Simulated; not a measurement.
# In3B: one candidate structure, part 3 of 3

Where does In3B go from the start given, AlF3 type (R-3c, No. 167)?

DFT PBE, scalar-relativistic, plane waves, PAW. Earlier steps stand in the parts before.

**4. Full relaxation**

The input, input.yaml:

```yaml
crystal:
  lattice:
    - [3.0841868908, 1.7806561316, 5.2158210292]
    - [-3.0841868908, 1.7806561316, 5.2158210292]
    - [0.0, -3.5613122633, 5.2158210292]
  atoms:
    - { symbol: In, position: [0.5701076987, 0.9298923013, 0.25] }
    - { symbol: In, position: [0.25, 0.5701076987, 0.9298923013] }
    - { symbol: In, position: [0.9298923013, 0.25, 0.5701076987] }
    - { symbol: In, position: [0.4298923013, 0.0701076987, 0.75] }
    - { symbol: In, position: [0.75, 0.4298923013, 0.0701076987] }
    - { symbol: In, position: [0.0701076987, 0.75, 0.4298923013] }
    - { symbol: B, position: [0.0, 0.0, 0.0] }
    - { symbol: B, position: [0.5, 0.5, 0.5] }
basis:
  ecutwfc: 420
kpoints:
  mp_grid: { grid: [6, 6, 6] }
hamiltonian:
  xc: pbe
scf:
  occupations: { method: gaussian, width: 0.1 }
output:
  forces: true
  stress: true
  eigenvalues: true
relax:
  adjacent_minimum: "off"
  f_tol: 0.01
  max_steps: 80
  cell: { stress_tol: 0.05 }
```

The run is started by

```
$ dft run input.yaml --threads 1 --pin off --max-ram 2560MiB --backend cpu --events-out ev --progress --plain --runs-dir out
```

The log of the run:

```text
Warning: RAYON_NUM_THREADS=1 ignored (pool sized by the plan → 1); use --threads N
[... 9 set-up lines as earlier in the session ...]
Crystal: 8 atoms, lattice volume = 171.868 Å³
Basis set: ecut = 420 eV, 3377 PW (Γ), exchange–correlation on 90×90×90 points (8 copies of the dense FFT grid, shifted against one another)
Bands: 51, of which v1, the nominal top of the filled ones, is band 42 counted from 1 (41 counted from 0)
[... 2 set-up lines as earlier in the session ...]
k-points: 32 of 216
[... 8 set-up lines as earlier in the session ...]
SCF iter   1: F=—  HF=-33894.929524 eV  |F-HF|=—  |Δ(HF+E_count)|=         —  Δρ=1.70e-3  dr2=6.51e-3  ethr=1.77e-3  ⟨swp⟩=6.9  Hψ=6313  notcnv=0  defer=2
preconditioner: auto → Kerker (q_TF=auto, 2.421 Å⁻¹)  [metal: Δε(μ)=0.050 eV  Ē_g=14.141 eV  σ=0.100 eV  W_gap=0.26  n_scr=52 (ndim 8)  ℏωp=26.0 eV  f_vac=0.000  D(μ)=2.57/eV (n_scr^D=14)]
SCF iter   2: F=—  HF=-33894.924189 eV  |F-HF|=—  |Δ(HF+E_count)|=   5.34e-3  Δρ=7.66e-4  dr2=1.56e-3  ethr=7.75e-6  ⟨swp⟩=2.2  Hψ=3215  notcnv=0  defer=3
SCF iter   3: F=—  HF=-33894.924256 eV  |F-HF|=—  |Δ(HF+E_count)|=   6.73e-5  Δρ=4.03e-4  dr2=4.04e-4  ethr=1.86e-6  ⟨swp⟩=2.0  Hψ=1712  notcnv=0  defer=3
SCF iter   4: F=—  HF=-33894.924256 eV  |F-HF|=—  |Δ(HF+E_count)|=   3.50e-7  Δρ=1.18e-4  dr2=4.01e-5  ethr=4.81e-7  ⟨swp⟩=2.0  Hψ=1738  notcnv=0  defer=3
SCF iter   5: F=—  HF=-33894.924304 eV  |F-HF|=—  |Δ(HF+E_count)|=   4.85e-5  Δρ=3.21e-5  dr2=1.57e-6  ethr=4.78e-8  ⟨swp⟩=3.0  Hψ=2960  notcnv=0  defer=3
SCF iter   6: F=-33894.924305 eV  HF=-33894.924305 eV  |F-HF|=1.02e-8  |Δ(HF+E_count)|=   9.63e-7  Δρ=5.63e-6  dr2=5.90e-8  ethr=1.19e-10  ⟨swp⟩=7.7  Hψ=7393  notcnv=0
SCF 1 converged in 6 iterations: F = -33894.924305 eV  dr2 = 5.90e-8
relax step   1: F+E_penalty+E_count = -33894.92430528 eV  Δ(F+E_penalty+E_count) = +0.000e0 eV  max|allowed force component| = 1.487e-1 eV/Å  Δτ_max = 0.0000 Å  P = +0.523 GPa  Ω = 171.868 Å³  (6 SCF iters, dr2 threshold 1.00e-7 eV, accepted)
Crystal: 8 atoms, lattice volume = 166.748 Å³
Basis set: ecut = 420 eV, 3257 PW (Γ), exchange–correlation on 90×90×90 points (8 copies of the dense FFT grid, shifted against one another)
[... 2 set-up lines as earlier in the session ...]
iter 1 solved again at ethr=6.99e-5 eV; its pass at ethr=3.10e-3 eV (dr2=5.87e-2 eV) is discarded
SCF iter   1: F=—  HF=-33894.816680 eV  |F-HF|=—  |Δ(HF+E_count)|=         —  Δρ=7.42e-3  dr2=5.96e-2  ethr=6.99e-5  ⟨swp⟩=1.2  Hψ=9005  notcnv=0
preconditioner: auto → Kerker (q_TF=auto, 2.434 Å⁻¹)  [metal: Δε(μ)=0.067 eV  Ē_g=14.208 eV  σ=0.100 eV  W_gap=0.36  n_scr=46 (ndim 8)  ℏωp=26.4 eV  f_vac=0.000  D(μ)=3.17/eV (n_scr^D=14)]
SCF iter   2: F=—  HF=-33894.806201 eV  |F-HF|=—  |Δ(HF+E_count)|=   1.05e-2  Δρ=3.86e-3  dr2=1.53e-2  ethr=6.99e-5  ⟨swp⟩=2.1  Hψ=2275  notcnv=0
SCF iter   3: F=—  HF=-33894.804490 eV  |F-HF|=—  |Δ(HF+E_count)|=   1.71e-3  Δρ=7.66e-4  dr2=8.80e-4  ethr=1.82e-5  ⟨swp⟩=2.8  Hψ=2725  notcnv=0
SCF iter   4: F=—  HF=-33894.804510 eV  |F-HF|=—  |Δ(HF+E_count)|=   1.94e-5  Δρ=1.24e-4  dr2=2.24e-5  ethr=1.05e-6  ⟨swp⟩=1.4  Hψ=2020  notcnv=0
SCF iter   5: F=—  HF=-33894.804565 eV  |F-HF|=—  |Δ(HF+E_count)|=   5.54e-5  Δρ=3.22e-5  dr2=1.90e-6  ethr=2.67e-8  ⟨swp⟩=2.0  Hψ=2983  notcnv=0
SCF iter   6: F=-33894.804565 eV  HF=-33894.804565 eV  |F-HF|=4.48e-9  |Δ(HF+E_count)|=   2.11e-8  Δρ=7.67e-6  dr2=9.96e-8  ethr=9.52e-10  ⟨swp⟩=6.9  Hψ=6414  notcnv=0
SCF 2 converged in 6 iterations: F = -33894.804565 eV  dr2 = 9.96e-8
relax step   2: F+E_penalty+E_count = -33894.80456529 eV  Δ(F+E_penalty+E_count) = +1.197e-1 eV  max|allowed force component| = 5.193e-1 eV/Å  Δτ_max = 0.1478 Å  P = +1.271 GPa  Ω = 166.748 Å³  energy of the carried Pulay correction = +2.099e-3 eV  (6 SCF iters, dr2 threshold 8.00e-7 eV, rejected (line search))
Crystal: 8 atoms, lattice volume = 173.791 Å³
Basis set: ecut = 420 eV, 3425 PW (Γ), exchange–correlation on 90×90×90 points (8 copies of the dense FFT grid, shifted against one another)
iter 1 solved again at ethr=3.10e-5 eV; its pass at ethr=3.10e-3 eV (dr2=2.60e-2 eV) is discarded
SCF iter   1: F=—  HF=-33894.961384 eV  |F-HF|=—  |Δ(HF+E_count)|=         —  Δρ=5.61e-3  dr2=2.67e-2  ethr=3.10e-5  ⟨swp⟩=2.7  Hψ=9336  notcnv=0
preconditioner: auto → Resta (q_TF=auto, 2.417 Å⁻¹)  ε∞=4.3  [insulator: Δε(μ)=0.104 eV  Ē_g=14.108 eV  σ=0.100 eV  W_gap=0.53  n_scr=52 (ndim 8)  ℏωp=25.8 eV  f_vac=0.000  D(μ)=3.26/eV (n_scr^D=14)  ε∞_Penn≈4.3]
SCF iter   2: F=—  HF=-33894.955940 eV  |F-HF|=—  |Δ(HF+E_count)|=   5.44e-3  Δρ=2.74e-3  dr2=6.53e-3  ethr=3.10e-5  ⟨swp⟩=2.1  Hψ=2983  notcnv=0
SCF iter   3: F=—  HF=-33894.955808 eV  |F-HF|=—  |Δ(HF+E_count)|=   1.32e-4  Δρ=6.09e-4  dr2=4.88e-4  ethr=7.77e-6  ⟨swp⟩=2.0  Hψ=2952  notcnv=0
SCF iter   4: F=—  HF=-33894.955877 eV  |F-HF|=—  |Δ(HF+E_count)|=   6.96e-5  Δρ=8.83e-5  dr2=1.71e-5  ethr=5.81e-7  ⟨swp⟩=2.0  Hψ=1972  notcnv=0
SCF iter   5: F=—  HF=-33894.955879 eV  |F-HF|=—  |Δ(HF+E_count)|=   1.33e-6  Δρ=3.23e-5  dr2=2.55e-6  ethr=2.03e-8  ⟨swp⟩=3.0  Hψ=3069  notcnv=0
SCF iter   6: F=—  HF=-33894.955937 eV  |F-HF|=—  |Δ(HF+E_count)|=   5.82e-5  Δρ=1.10e-5  dr2=2.55e-7  ethr=3.03e-9  ⟨swp⟩=2.2  Hψ=2194  notcnv=0
SCF iter   7: F=—  HF=-33894.955937 eV  |F-HF|=—  |Δ(HF+E_count)|=   9.33e-9  Δρ=2.02e-6  dr2=8.62e-9  ethr=3.04e-10  ⟨swp⟩=2.1  Hψ=2041  notcnv=0
SCF iter   8: F=—  HF=-33894.955937 eV  |F-HF|=—  |Δ(HF+E_count)|=  6.55e-10  Δρ=4.44e-7  dr2=3.06e-10  ethr=1.03e-11  ⟨swp⟩=3.0  Hψ=3010  notcnv=0
SCF iter   9: F=-33894.955937 eV  HF=-33894.955937 eV  |F-HF|=2.18e-11  |Δ(HF+E_count)|=  5.09e-11  Δρ=6.25e-8  dr2=9.72e-12  ethr=1.00e-12  ⟨swp⟩=4.3  Hψ=5028  notcnv=0
SCF 3 converged in 9 iterations: F = -33894.955937 eV  dr2 = 9.72e-12
relax step   3: F+E_penalty+E_count = -33894.95593696 eV  Δ(F+E_penalty+E_count) = -3.163e-2 eV  max|allowed force component| = 1.133e-2 eV/Å  Δτ_max = 0.0345 Å  P = -0.430 GPa  Ω = 173.791 Å³  energy of the carried Pulay correction = -7.722e-4 eV  (9 SCF iters, accepted)
Crystal: 8 atoms, lattice volume = 172.201 Å³
Basis set: ecut = 420 eV, 3359 PW (Γ), exchange–correlation on 90×90×90 points (8 copies of the dense FFT grid, shifted against one another)
iter 1 solved again at ethr=1.09e-6 eV; its pass at ethr=3.10e-3 eV (dr2=9.14e-4 eV) is discarded
SCF iter   1: F=—  HF=-33894.963017 eV  |F-HF|=—  |Δ(HF+E_count)|=         —  Δρ=7.53e-4  dr2=9.16e-4  ethr=1.09e-6  ⟨swp⟩=3.1  Hψ=9059  notcnv=0
preconditioner: auto → Kerker (q_TF=auto, 2.421 Å⁻¹)  [metal: Δε(μ)=0.033 eV  Ē_g=14.095 eV  σ=0.100 eV  W_gap=0.18  n_scr=52 (ndim 8)  ℏωp=25.9 eV  f_vac=0.000  D(μ)=3.66/eV (n_scr^D=14)]
SCF iter   2: F=—  HF=-33894.962858 eV  |F-HF|=—  |Δ(HF+E_count)|=   1.60e-4  Δρ=4.15e-4  dr2=2.56e-4  ethr=1.09e-6  ⟨swp⟩=1.9  Hψ=1730  notcnv=0
SCF iter   3: F=—  HF=-33894.962885 eV  |F-HF|=—  |Δ(HF+E_count)|=   2.71e-5  Δρ=9.93e-5  dr2=1.94e-5  ethr=3.05e-7  ⟨swp⟩=2.1  Hψ=1834  notcnv=0
SCF iter   4: F=-33894.962884 eV  HF=-33894.962885 eV  |F-HF|=1.72e-7  |Δ(HF+E_count)|=   9.41e-9  Δρ=1.81e-5  dr2=7.33e-7  ethr=9.52e-10  ⟨swp⟩=4.9  Hψ=7446  notcnv=0
SCF 4 converged in 4 iterations: F = -33894.962884 eV  dr2 = 7.33e-7
relax step   4: F+E_penalty+E_count = -33894.96288447 eV  Δ(F+E_penalty+E_count) = -6.948e-3 eV  max|allowed force component| = 1.915e-2 eV/Å  Δτ_max = 0.0131 Å  P = -0.046 GPa  Ω = 172.201 Å³  energy of the carried Pulay correction = -1.345e-4 eV  (4 SCF iters, dr2 threshold 8.00e-7 eV, accepted)
Crystal: 8 atoms, lattice volume = 172.200 Å³
Basis set: ecut = 420 eV, 3335 PW (Γ), exchange–correlation on 90×90×90 points (8 copies of the dense FFT grid, shifted against one another)
iter 1 solved again at ethr=3.24e-7 eV; its pass at ethr=3.10e-3 eV (dr2=2.72e-4 eV) is discarded
SCF iter   1: F=—  HF=-33894.963801 eV  |F-HF|=—  |Δ(HF+E_count)|=         —  Δρ=3.79e-4  dr2=2.72e-4  ethr=3.24e-7  ⟨swp⟩=4.0  Hψ=8862  notcnv=0
preconditioner: auto → Kerker (q_TF=auto, 2.421 Å⁻¹)  [metal: Δε(μ)=0.047 eV  Ē_g=14.100 eV  σ=0.100 eV  W_gap=0.26  n_scr=52 (ndim 8)  ℏωp=25.9 eV  f_vac=0.000  D(μ)=3.92/eV (n_scr^D=20)]
SCF iter   2: F=—  HF=-33894.963760 eV  |F-HF|=—  |Δ(HF+E_count)|=   4.14e-5  Δρ=2.08e-4  dr2=7.95e-5  ethr=3.23e-7  ⟨swp⟩=1.9  Hψ=1708  notcnv=0
SCF iter   3: F=—  HF=-33894.963749 eV  |F-HF|=—  |Δ(HF+E_count)|=   1.03e-5  Δρ=5.05e-5  dr2=6.93e-6  ethr=9.47e-8  ⟨swp⟩=2.0  Hψ=1898  notcnv=0
SCF iter   4: F=—  HF=-33894.963801 eV  |F-HF|=—  |Δ(HF+E_count)|=   5.13e-5  Δρ=1.03e-5  dr2=1.88e-7  ethr=8.25e-9  ⟨swp⟩=2.0  Hψ=2006  notcnv=0
SCF iter   5: F=-33894.963801 eV  HF=-33894.963801 eV  |F-HF|=1.98e-9  |Δ(HF+E_count)|=   7.65e-8  Δρ=3.20e-6  dr2=1.60e-8  ethr=5.67e-11  ⟨swp⟩=6.3  Hψ=6728  notcnv=0
SCF 5 converged in 5 iterations: F = -33894.963801 eV  dr2 = 1.60e-8
relax step   5: F+E_penalty+E_count = -33894.96380068 eV  Δ(F+E_penalty+E_count) = -9.162e-4 eV  max|allowed force component| = 5.076e-3 eV/Å  Δτ_max = 0.0051 Å  P = +0.026 GPa  Ω = 172.200 Å³  energy of the carried Pulay correction = -1.339e-4 eV  (5 SCF iters, dr2 threshold 4.76e-8 eV, accepted)
[... 1 set-up line as earlier in the session ...]
iter 1 solved again at ethr=3.70e-7 eV; its pass at ethr=3.10e-3 eV (dr2=3.11e-4 eV) is discarded
SCF iter   1: F=—  HF=-33894.964035 eV  |F-HF|=—  |Δ(HF+E_count)|=         —  Δρ=5.03e-5  dr2=6.23e-7  ethr=3.70e-7  ⟨swp⟩=2.4  Hψ=9545  notcnv=0
preconditioner: auto → Kerker (q_TF=auto, 2.421 Å⁻¹)  [metal: Δε(μ)=0.048 eV  Ē_g=14.100 eV  σ=0.100 eV  W_gap=0.26  n_scr=52 (ndim 8)  ℏωp=25.9 eV  f_vac=0.000  D(μ)=3.92/eV (n_scr^D=20)]
SCF iter   2: F=—  HF=-33894.964095 eV  |F-HF|=—  |Δ(HF+E_count)|=   5.96e-5  Δρ=2.70e-5  dr2=1.81e-7  ethr=7.41e-10  ⟨swp⟩=2.1  Hψ=2988  notcnv=0
SCF iter   3: F=—  HF=-33894.964096 eV  |F-HF|=—  |Δ(HF+E_count)|=   1.03e-6  Δρ=2.52e-6  dr2=4.46e-9  ethr=2.16e-10  ⟨swp⟩=2.0  Hψ=2930  notcnv=0
SCF iter   4: F=—  HF=-33894.964096 eV  |F-HF|=—  |Δ(HF+E_count)|=   2.19e-9  Δρ=6.52e-7  dr2=7.20e-10  ethr=5.31e-12  ⟨swp⟩=2.0  Hψ=2972  notcnv=0
SCF iter   5: F=—  HF=-33894.964096 eV  |F-HF|=—  |Δ(HF+E_count)|=  2.33e-10  Δρ=2.95e-7  dr2=1.32e-10  ethr=1.00e-12  ⟨swp⟩=2.0  Hψ=2982  notcnv=0
SCF iter   6: F=-33894.964096 eV  HF=-33894.964096 eV  |F-HF|=0.00e0  |Δ(HF+E_count)|=  2.18e-11  Δρ=4.64e-8  dr2=6.49e-12  ethr=1.00e-12  ⟨swp⟩=5.3  Hψ=5389  notcnv=0
SCF 6 converged in 6 iterations: F = -33894.964096 eV  dr2 = 6.49e-12
relax step   6: F+E_penalty+E_count = -33894.96409587 eV  Δ(F+E_penalty+E_count) = -2.952e-4 eV  max|allowed force component| = 4.972e-3 eV/Å  Δτ_max = 0.0000 Å  P = +0.025 GPa  Ω = 172.200 Å³  stress off target by 3.58e-2 GPa  SCF on the basis re-selected at this cell (its energy is not comparable with the rows above)  (6 SCF iters)
basis re-selected at this cell: Δ(F+E_penalty+E_count) = -2.952e-4 eV, ΔP = -0.001 GPa vs the last step (what re-selecting the basis moved, of the pressure what is left beyond the Pulay correction that the steps carried, after the strain that the cell walked since its last selection, with what the two solves' SCF thresholds leave and, on support functions, any second-order correction that the steps lacked; it is no measure of the basis error at this ecutwfc). This SCF's stress stands 3.58e-2 GPa from its target on what of the cell is left free (relax.cell.stress_tol is 5.00e-2 GPa) and its largest allowed force component is 4.97e-3 eV/Å (relax.f_tol is 1.00e-2 eV/Å): within both
SCF converged after 6 iterations
Free energy (F): -33894.964096 eV
Harris-Foulkes:  -33894.964096 eV  (|F-HF|=0.00e0)
Internal energy: -33894.944498 eV  (E = F + TS)
E sigma→0 (E₀):  -33894.954297 eV
Entropy (-TS):   -0.019598 eV (-2.450 meV/atom)
Fermi energy:    10.072955 eV
--- Per-component energies (eV) ---
  E_band       = -122.323249
  E_kinetic    = 1536.579891
  E_local      = -6563.224547  (includes V_loc(G=0)·N_el)
  E_nonlocal   = 2224.459739
  E_hartree    = 2579.871138
  E_xc         = -1354.756598
  E_vxc        = -669.766373  (∫ρ·V_xc dr)
  E_paw        = -25076.844290  (= ΣΔE_a)
  E_vpaw       = -1810.114296  (= ΣTr[D̂ρ^β])
  E_aug_tail   = 0.000147  (compensation charges beyond the density's cutoff)
  E_ewald      = -7241.029979
  E_smearing   = -0.019598  (= −TS)
  E_closure    = 0.000000  (closes the sum)
  Σ components = -33894.964096   (vs F -33894.964096, Δ=0.00e0)
--- Forces (eV/Å), atoms counted from 1 ---
  atom   1  In    -0.00497166     0.00000000    -0.00000000
  atom   2  In     0.00248583    -0.00430559    -0.00000000
  atom   3  In     0.00248583     0.00430559     0.00000000
  atom   4  In     0.00497166    -0.00000000     0.00000000
  atom   5  In    -0.00248583     0.00430559     0.00000000
  atom   6  In    -0.00248583    -0.00430559    -0.00000000
  atom   7  B     -0.00000000     0.00000000     0.00000000
  atom   8  B     -0.00000000     0.00000000     0.00000000
  max |Σ_I F_I| component: 1.17e-17 eV/Å
--- Stress (GPa, compression-positive) ---
        0.035754       0.000000       0.000000
        0.000000       0.035754       0.000000
       -0.000000       0.000000       0.003964
  P = ⅓ Tr σ = 0.0252 GPa (0.252 kbar)
--- Band table (eV; the first three rows and the last of 32) ---
  k-point 0: bands = ["-4.6196", "-4.5771", "-4.5771", "-4.5580", "-4.5541", "-4.5541", "-4.5539", "-4.4832", "-4.4832", "-4.4707", "-4.4672", "-4.4360", "-4.4360", "-4.4200", "-4.4200", "-4.4080", "-4.3850", "-4.3850", "-4.3486", "-4.3466", "-4.3466", "-4.3407", "-4.3357", "-4.3037", "-4.2487", "-4.2487", "-4.2368", "-4.2368", "-4.2264", "-4.2264", "-0.2493", "3.3795", "5.3138", "5.4241", "5.4241", "6.5979", "6.5979", "6.9400", "7.3369", "7.3369", "7.6573", "7.9409", "8.4482", "9.1180", "9.1180", "13.8782", "13.8782", "14.8843", "15.2825", "15.6114", "15.6114"]
  k-point 1: bands = ["-4.6337", "-4.5915", "-4.5830", "-4.5578", "-4.5444", "-4.5438", "-4.5258", "-4.5240", "-4.4966", "-4.4612", "-4.4563", "-4.4499", "-4.4407", "-4.4340", "-4.4316", "-4.4229", "-4.3850", "-4.3761", "-4.3715", "-4.3475", "-4.3295", "-4.3175", "-4.2982", "-4.2827", "-4.2583", "-4.2539", "-4.2453", "-4.2348", "-4.2166", "-4.2110", "-0.0888", "3.0650", "4.8902", "5.2746", "5.4513", "6.0061", "6.2827", "6.8625", "7.0526", "7.7590", "8.1040", "8.5559", "9.1514", "9.9883", "10.1260", "12.4623", "13.5151", "14.5707", "15.1597", "15.2683", "15.6192"]
  k-point 2: bands = ["-4.6371", "-4.5997", "-4.5924", "-4.5857", "-4.5569", "-4.5476", "-4.5305", "-4.5278", "-4.5046", "-4.5019", "-4.4668", "-4.4613", "-4.4394", "-4.4307", "-4.4272", "-4.3906", "-4.3694", "-4.3650", "-4.3589", "-4.3501", "-4.3325", "-4.3051", "-4.2694", "-4.2644", "-4.2526", "-4.2470", "-4.2326", "-4.2249", "-4.2183", "-4.2163", "0.3926", "2.1807", "4.4913", "5.0573", "5.2952", "5.5539", "5.8798", "6.4279", "7.4198", "8.4488", "9.1426", "9.6328", "10.8601", "10.8617", "11.3131", "11.4981", "12.5724", "13.4051", "14.1363", "14.9738", "15.1092"]
  k-point 31: bands = ["-4.6619", "-4.6619", "-4.5192", "-4.5192", "-4.5192", "-4.5192", "-4.5022", "-4.5022", "-4.5011", "-4.5011", "-4.5011", "-4.5011", "-4.4197", "-4.4197", "-4.3985", "-4.3985", "-4.3985", "-4.3985", "-4.3401", "-4.3401", "-4.3069", "-4.3069", "-4.3069", "-4.3069", "-4.2591", "-4.2591", "-4.2329", "-4.2329", "-4.2329", "-4.2329", "0.9953", "0.9953", "5.4649", "5.4649", "5.4649", "5.4649", "5.5245", "5.5245", "9.2278", "9.2278", "9.5921", "9.5921", "9.5921", "9.5921", "12.6190", "12.6190", "13.1527", "13.1527", "13.1527", "13.1527", "13.4599"]
--- Relaxed structure (5 steps of the walk, 4 accepted, 1 SCFs on fresh bases) ---
  F+E_penalty+E_count = -33894.96409587 eV   max|allowed force component| = 4.972e-3 eV/Å   (the final SCF, on the basis selected at the relaxed cell)
  cell:  # Å, volume = 172.1999 Å³
    - [3.0435843199445087, 1.7572142264041384, 5.366257222339908]
    - [-3.0435843199445087, 1.7572142264041384, 5.366257222339908]
    - [1.2329874186341755e-33, -3.514428452859719, 5.366257222323062]
  atoms:
    - { symbol: In, position: [0.5632084737431307, 0.9367915262568692, 0.24999999999999994] }
    - { symbol: In, position: [0.2500000000000001, 0.5632084737431308, 0.9367915262568693] }
    - { symbol: In, position: [0.9367915262568693, 0.25000000000000006, 0.5632084737431308] }
    - { symbol: In, position: [0.43679152625686934, 0.06320847374313082, 0.75] }
    - { symbol: In, position: [0.75, 0.4367915262568694, 0.06320847374313066] }
    - { symbol: In, position: [0.06320847374313082, 0.75, 0.4367915262568693] }
    - { symbol: B, position: [-5.001123419080733e-20, 9.060309443110418e-20, -4.059186024118586e-20] }
    - { symbol: B, position: [0.5, 0.5, 0.5] }
```

It took 1.8 min on 1 thread of Arm Neoverse V2, shared host; peak memory 0.55 GiB.

The steps of the relaxation:

```csv
step,E - E(step 1) (eV/cell),largest force component (eV/Å),pressure (GPa),volume (Å³)
1,0.0000,0.1487,0.52,171.87
2,0.1197,0.5193,1.27,166.75
3,-0.0316,0.0113,-0.43,173.79
4,-0.0386,0.0191,-0.05,172.20
5,-0.0395,0.0051,0.03,172.20
6,-0.0398,0.0050,0.03,172.20
```

Step 1 is the start. Step 6 repeats the geometry before it on a plane-wave basis chosen anew for that cell, so its energy need not be comparable with the rows above. Step 2 was tried and not accepted.

Lengths and angles in the start's conventional setting:

|  | before | after | change |
| --- | --- | --- | --- |
| a (Å) | 6.168 | 6.087 | -1.3 % |
| b (Å) | 6.168 | 6.087 | -1.3 % |
| c (Å) | 15.647 | 16.099 | +2.9 % |
| volume (Å³/atom) | 21.48 | 21.52 | +0.2 % |
| shortest distance (Å) | 2.470 | 2.486 | +0.6 % |
| space group (0.01 Å) | R-3c | R-3c | same |

The run keeps the 12 symmetry operations of the start, so it could not have lowered the symmetry.

**5. Changing settings: scf.algorithm direct_min**

The input, input.yaml:

```yaml
crystal:
  lattice:
    - [3.0435843199, 1.7572142264, 5.3662572223]
    - [-3.0435843199, 1.7572142264, 5.3662572223]
    - [0.0, -3.5144284529, 5.3662572223]
  atoms:
    - { symbol: In, position: [0.5632084737, 0.9367915263, 0.25] }
    - { symbol: In, position: [0.25, 0.5632084737, 0.9367915263] }
    - { symbol: In, position: [0.9367915263, 0.25, 0.5632084737] }
    - { symbol: In, position: [0.4367915263, 0.0632084737, 0.75] }
    - { symbol: In, position: [0.75, 0.4367915263, 0.0632084737] }
    - { symbol: In, position: [0.0632084737, 0.75, 0.4367915263] }
    - { symbol: B, position: [0.0, 0.0, 0.0] }
    - { symbol: B, position: [0.5, 0.5, 0.5] }
basis:
  ecutwfc: 420
kpoints:
  mp_grid: { grid: [6, 6, 6] }
hamiltonian:
  xc: pbe
scf:
  occupations: { method: gaussian, width: 0.1 }
  algorithm: direct_min
output:
  forces: true
  eigenvalues: true
  stress: true
```

The run is started by

```
$ dft run input.yaml --threads 1 --pin off --max-ram 2560MiB --backend cpu --events-out ev --progress --plain --runs-dir out
```

The log of the run, shortened:

```text
Warning: RAYON_NUM_THREADS=1 ignored (pool sized by the plan → 1); use --threads N
[...]
[... 4 set-up lines as earlier in the session ...]
[...]
Crystal: 8 atoms, lattice volume = 172.200 Å³
[...]
  atom   5  In    -0.00249584     0.00432293     0.00000000
  atom   6  In    -0.00249584    -0.00432293    -0.00000000
  atom   7  B      0.00000000    -0.00000000     0.00000000
  atom   8  B     -0.00000000     0.00000000    -0.00000000
[...]
--- Stress (GPa, compression-positive) ---
        0.035737       0.000000      -0.000000
        0.000000       0.035737       0.000000
       -0.000000       0.000000       0.003952
  P = ⅓ Tr σ = 0.0251 GPa (0.251 kbar)
--- Band table (eV; the first three rows and the last of 32) ---
[...]
```

Run time: 75 s. Hardware: 1 thread of Arm Neoverse V2, shared host; peak memory 0.88 GiB.

| run | ending | energy change | pressure (GPa) | gap (eV) | force (eV/Å) | cycles | time |
| --- | --- | --- | --- | --- | --- | --- | --- |
| step 4 | converged | 0 | 0.0 | 0.00 | 0.00 | - | 1.8 min |
| variant | converged | 0.0 meV/atom | 0.0 | 0.00 | 0.00 | 6 | 75 s |

Same state: the changed solver leaves the energy within 0.5 meV/atom.

**6. Results**

The summary covers parts 1 to 3. Changes of volume or cell count from the first structure of part 1.

Formation energies count from the elements, computed with the same settings in runs not shown here.

| quantity | value |
| --- | --- |
| cell (conventional) | a = 6.087 Å, b = 6.087 Å, c = 16.099 Å, α = 90.00°, β = 90.00°, γ = 120.00° |
| space group | R-3c (No. 167) |
| volume | 21.52 Å³/atom |
| gap on the mesh | none (metal) |
| formation energy from the elements | +0.493 eV/atom |

In words: The space group stayed R-3c, and from the first guess the volume went from 21.63 to 21.52 Å³/atom. The formation energy of +0.49 eV/atom is positive, so the elements lie lower than this structure; another structure of the compound can lie lower.
